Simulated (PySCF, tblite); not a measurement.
**C₃H₁₂BP: geometry, infrared bands and NMR shifts**

What infrared bands and NMR shifts should C₃H₁₂BP (`C[B-](C)(C)[PH3+]`) show?

Computed with tblite 0.8.0 and PySCF 2.14.0, with density-fitted response routines of our own, on a single molecule in the gas phase. Atoms are numbered from 0 throughout.

### Step 1. The starting structure

17 atoms, charge 0, multiplicity 1; geometry from: force field or distance geometry start.

Bonds of the start (Å): C0–B1 1.62, B1–C2 1.61, B1–C3 1.61, B1–P4 1.90, C0–H5 1.12, C0–H6 1.11, C0–H7 1.10, C2–H8 1.11, C2–H9 1.12, C2–H10 1.10, C3–H11 1.12, C3–H12 1.12, C3–H13 1.10, P4–H14 1.41, P4–H15 1.41, P4–H16 1.41.

### Step 2. Optimising the geometry with GFN2-xTB

The job: settings as JSON, then the geometry in Å.

```
{"job": {"kind": "relax", "xc": "GFN2-xTB", "basis": "xTB"}, "charge": 0, "multiplicity": 1}
C     -0.480200    -0.751800     1.374700
B     -0.087300    -0.035000    -0.020800
C     -0.001200    -1.142100    -1.181700
C     -1.169700     1.095100    -0.394100
P      1.622600     0.777000     0.190600
H     -1.488800    -1.233100     1.277500
H     -0.532300     0.006600     2.187300
H      0.267500    -1.518100     1.647200
H      0.281600    -0.659200    -2.141900
H     -1.003600    -1.628100    -1.308000
H      0.740000    -1.916900    -0.937200
H     -2.176200     0.623800    -0.501300
H     -1.223100     1.854200     0.427600
H     -0.885800     1.584900    -1.340700
H      1.565300     1.750200     1.210600
H      2.577000    -0.200200     0.523100
H      1.987100     1.404800    -1.022900
```

Command:

```sh
$ OMP_NUM_THREADS=1 python probes_run.py task.json out
```

The driver reads the jobs from task.json and runs them one after another.

**Question.** This job is followed by: GFN2-xTB harmonic vibrations, gas phase; GIAO PBE0/pcSseg-1 NMR shielding, non-relativistic, gas phase. What will the session give for the following? strongest single infrared mode (GFN2-xTB); zero-point energy (GFN2-xTB); ¹³C shifts against TMS (PBE0/pcSseg-1, means over atoms taken as alike); ¹H shifts against TMS (PBE0/pcSseg-1, means over atoms taken as alike); ¹¹B shifts against BF3·OEt2 (PBE0/pcSseg-1); ³¹P shifts against H3PO4 (PBE0/pcSseg-1).

As calculated:

| quantity | value |
| --- | --- |
| strongest single infrared mode (GFN2-xTB) | 961 cm⁻¹, 388 km/mol |
| zero-point energy (GFN2-xTB) | 87.9 kcal/mol |
| ¹³C shifts against TMS (PBE0/pcSseg-1, means over atoms taken as alike) | 9.8 ppm |
| ¹H shifts against TMS (PBE0/pcSseg-1, means over atoms taken as alike) | 3.06, 0.03 ppm |
| ¹¹B shifts against BF3·OEt2 (PBE0/pcSseg-1) | -18.1 ppm |
| ³¹P shifts against H3PO4 (PBE0/pcSseg-1) | -176.4 ppm |

What this shows: Over 29 steps the energy fell by 0.587 eV; of the close pairs, B1–P4 changed most, 1.905 to 2.014 Å. No mode is imaginary among the 45: a minimum at this level. The strongest single mode, at 961 cm⁻¹, is spread over many atoms; the largest shares are those of B1. GFN2-xTB is a fitted tight-binding method: band positions and strengths are rough. Its intensities can rank the bands wrongly. At PBE0/pcSseg-1: The widest tensor belongs to P4: span 92 ppm, with a paramagnetic part of -473 ppm.

Wall-clock with 17 atoms in the input: PBE0/pcSseg-1 NMR shielding in PySCF, 24 s, on one thread of Intel Xeon Platinum 8259CL. The hosts were shared with other jobs.
